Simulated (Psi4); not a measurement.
# SnF4 (SMILES [F][Sn]([F])([F])[F]) at MP3/def2-SVP (core potential)

What is the vertical singlet–triplet gap of SnF4 at MP3/def2-SVP (core potential)? The job is set up through a Python script.

The calculation is run with Psi4 1.11.

15 further runs of the same task are left out: 15 that didn't finish.

### 1 Starting point

The species is SnF4 (5 atoms), meant as a singlet with charge 0. SMILES: `[F][Sn]([F])([F])[F]`. The coordinates come from a PBE0-D4/def2-TZVP relaxation.

Bond lengths: F1–Sn2 1.876 Å, Sn2–F3 1.876 Å, Sn2–F4 1.876 Å, Sn2–F5 1.876 Å. Angles: F1–Sn2–F3 109.5°, F1–Sn2–F4 109.5°, F1–Sn2–F5 109.5°, F3–Sn2–F4 109.5°, F3–Sn2–F5 109.5°, F4–Sn2–F5 109.5°.

### 2 A single-point energy at MP3/def2-SVP (core potential)

run.py reads:

```python
import psi4

psi4.set_memory(2200000000)
psi4.set_num_threads(1)
psi4.core.set_output_file('f4sn.out', False)

molecule = psi4.geometry("""
0 1
F      0.24623131    -1.64670734     3.13070927
Sn     0.01870829    -0.02777897    -0.01568473
F     -2.42905396     2.53223301     0.14758761
F     -0.90253320    -2.38823588    -2.49595027
F      3.16056694     1.39121637    -0.84508552
units bohr
symmetry c1
""")

psi4.set_options({
    'basis': 'def2-SVP',
    'puream': True,
    'e_convergence': 1e-09,
    'd_convergence': 1e-08,
    'scf_type': 'pk',
    'num_frozen_docc': 8,
    'mp_type': 'conv',
})

result, w = psi4.energy('mp3', molecule=molecule, return_wfn=True)
print('E =', round(result, 9))
```

Started as:

```
$ python run.py
```

f4sn.out:

```text
[...]
    !!!  WARNING: ECP capability is in beta. Please check occupations closely.  !!!
[...]
  Running in c1 symmetry.
[...]
  Nuclear repulsion =  307.301543268567912
[...]
  Multiplicity = 1
[...]
  Nalpha       = 29
  Nbeta        = 29
[...]
    Number of basis functions: 82
[...]
   @RHF iter   1:  -610.67688453176027   -2.79205e+00   8.45533e-03 DIIS/ADIIS
[...]
   @RHF iter  11:  -610.85775114810087   -5.22959e-12   4.31964e-09 DIIS
[...]
    Orbital Energies [Eh]
    ---------------------
    Doubly Occupied:
       1A    -26.309137     2A    -26.309121     3A    -26.309117
       4A    -26.309112     5A     -6.009990     6A     -4.203187
       7A     -4.203187     8A     -4.203183     9A     -1.592964
      10A     -1.592951    11A     -1.592936    12A     -1.574636
      13A     -1.469296    14A     -1.469290    15A     -1.437446
      16A     -1.437427    17A     -1.437425    18A     -0.789814
      19A     -0.705470    20A     -0.705455    21A     -0.705453
      22A     -0.674457    23A     -0.674447    24A     -0.662570
      25A     -0.662566    26A     -0.662558    27A     -0.650366
      28A     -0.650353    29A     -0.650348
[...]
  @RHF Final Energy:  -610.85775114810087
   => Energetics <=
    Nuclear Repulsion Energy =            307.3015432685679116
    One-Electron Energy =               -1545.0100660622060786
    Two-Electron Energy =                 626.8507716455372929
    Total Energy =                       -610.8577511481008742
[...]
 Multipole Moments:
 ------------------------------------------------------------------------------------
     Multipole            Electronic (a.u.)      Nuclear  (a.u.)        Total (a.u.)
 ------------------------------------------------------------------------------------
 L = 1.  Multiply by 2.5417464519 to convert [e a0] to [Debye]
 Dipole X            :         -0.0015311            0.0012755           -0.0002556
 Dipole Y            :          0.0015174           -0.0012756            0.0002418
 Dipole Z            :         -0.0000035            0.0000000           -0.0000034
 Magnitude           :                                                    0.0003518
[...]
	SCS-MP2 Total Energy (a.u.)        :  -611.67859556107612
	SOS-MP2 Total Energy (a.u.)        :  -611.65973121667389
[...]
	SOS-PI-MP2 Total Energy (a.u.)     :  -611.72142199117957
[...]
	MP2 Total Energy (a.u.)            :  -611.71632424988047
[...]
	SCS-MP3 Total Energy (a.u.)        :  -611.67471262521997
[...]
	MP3 Total Energy (a.u.)            :  -611.70079250645597
[...]
```

On the terminal:

```text
E = -611.700792506
```

Run time: 9.9 s. Hardware: 1 thread of AMD EPYC 7R43 (Zen 3), shared host; peak memory 0.44 GiB.

### 3 The triplet

f4sn.xyz reads:

```xyz
5
F4Sn
F      0.130300    -0.871400     1.656700
Sn     0.009900    -0.014700    -0.008300
F     -1.285400     1.340000     0.078100
F     -0.477600    -1.263800    -1.320800
F      1.672500     0.736200    -0.447200
```

run.py reads:

```python
import psi4

psi4.set_memory('2200 MB')
psi4.set_num_threads(1)
psi4.core.set_output_file('run.log', False)

with open('f4sn.xyz') as f:
    atoms = ''.join(f.readlines()[2:])
geom = psi4.geometry('0 3\n' + atoms + 'symmetry c1')

options = {'basis': 'def2-SVP', 'reference': 'uhf', 'puream': True, 'e_convergence': 1e-09, 'd_convergence': 1e-08, 'scf_type': 'pk', 'num_frozen_docc': 8, 'maxiter': 100, 'mp_type': 'conv'}
psi4.set_options(options)

energy_value = psi4.energy("mp3")
print('E =', round(energy_value, 9))
```

Started as:

```
$ python run.py
```

run.log:

```text
[...]
    !!!  WARNING: ECP capability is in beta. Please check occupations closely.  !!!
[...]
  Running in c1 symmetry.
[...]
  Nuclear repulsion =  307.301543135868371
[...]
  Multiplicity = 3
[...]
  Nalpha       = 30
  Nbeta        = 28
[...]
    Number of basis functions: 82
[...]
   @UHF iter   1:  -610.39015988966639   -2.46527e+00   8.37227e-03 ADIIS/DIIS
[...]
   @UHF iter  21:  -610.60405643652325   -5.00222e-12   9.22443e-09 DIIS
[...]
   @S^2 Observed:                2.011919631E+00
[...]
    Orbital Energies [Eh]
    ---------------------
    Alpha Occupied:
       1A    -26.602143     2A    -26.253885     3A    -26.251912
       4A    -26.249973     5A     -5.948373     6A     -4.143762
       7A     -4.133806     8A     -4.133109     9A     -1.887497
      10A     -1.546781    11A     -1.544896    12A     -1.536510
      13A     -1.408018    14A     -1.407913    15A     -1.407010
      16A     -1.376984    17A     -1.376218    18A     -1.049587
      19A     -0.991052    20A     -0.939610    21A     -0.736514
      22A     -0.666836    23A     -0.664649    24A     -0.636236
      25A     -0.622576    26A     -0.622344    27A     -0.610997
      28A     -0.610001    29A     -0.609096    30A     -0.296629
    Alpha Virtual:
[...]
  @UHF Final Energy:  -610.60405643652325
   => Energetics <=
    Nuclear Repulsion Energy =            307.3015431358683713
    One-Electron Energy =               -1545.3908251737902901
    Two-Electron Energy =                 627.4852256013987244
    Total Energy =                       -610.6040564365232513
  UHF NO Occupations:
  HONO-2 :   28  A 1.9979465
  HONO-1 :   29  A 1.0000000
[...]
 Multipole Moments:
 ------------------------------------------------------------------------------------
     Multipole            Electronic (a.u.)      Nuclear  (a.u.)        Total (a.u.)
 ------------------------------------------------------------------------------------
 L = 1.  Multiply by 2.5417464519 to convert [e a0] to [Debye]
 Dipole X            :         -1.3298173            0.0012756           -1.3285417
 Dipole Y            :          1.4049381           -0.0012756            1.4036625
 Dipole Z            :          0.0797285           -0.0000000            0.0797285
 Magnitude           :                                                    1.9343340
[...]
	SCS-MP2 Total Energy (a.u.)        :  -611.37242770245120
	SOS-MP2 Total Energy (a.u.)        :  -611.35471230633016
[...]
	SOS-PI-MP2 Total Energy (a.u.)     :  -611.41245506554606
[...]
	MP2 Total Energy (a.u.)            :  -611.40785849469353
[...]
	SCS-MP3 Total Energy (a.u.)        :  -611.37195145296619
[...]
	MP3 Total Energy (a.u.)            :  -611.40595349675357
[...]
```

Standard output:

```text
E = -611.405953497
```

It took 18 s on 1 thread of AMD EPYC 7R43 (Zen 3), shared host; peak memory 0.44 GiB.

### 4 Results

At MP3/def2-SVP (core potential), 8 core orbitals frozen:

| quantity | value |
| --- | --- |
| singlet: total energy | -611.70079 Eh |
| singlet: HOMO energy (Hartree–Fock orbitals) | -17.70 eV |
| singlet: LUMO energy (Hartree–Fock orbitals) | 0.42 eV |
| singlet: HOMO–LUMO gap (Hartree–Fock orbitals) | 18.11 eV |
| singlet: correlation energy (8 core orbitals frozen) | -843.0 mEh |
| triplet: total energy | -611.40595 Eh |
| triplet: HOMO energy (Hartree–Fock orbitals) (highest over α and β) | -8.07 eV |
| triplet: LUMO energy (Hartree–Fock orbitals) (lowest over α and β) | -3.69 eV |
| triplet: correlation energy (8 core orbitals frozen) | -801.9 mEh |
| triplet: ⟨S²⟩ of the reference determinant | 2.012 |
| vertical energy of the triplet above the singlet | 8.023 eV |

**Reading.** At this shape the triplet lies 8.02 eV (774 kJ/mol) above the singlet.
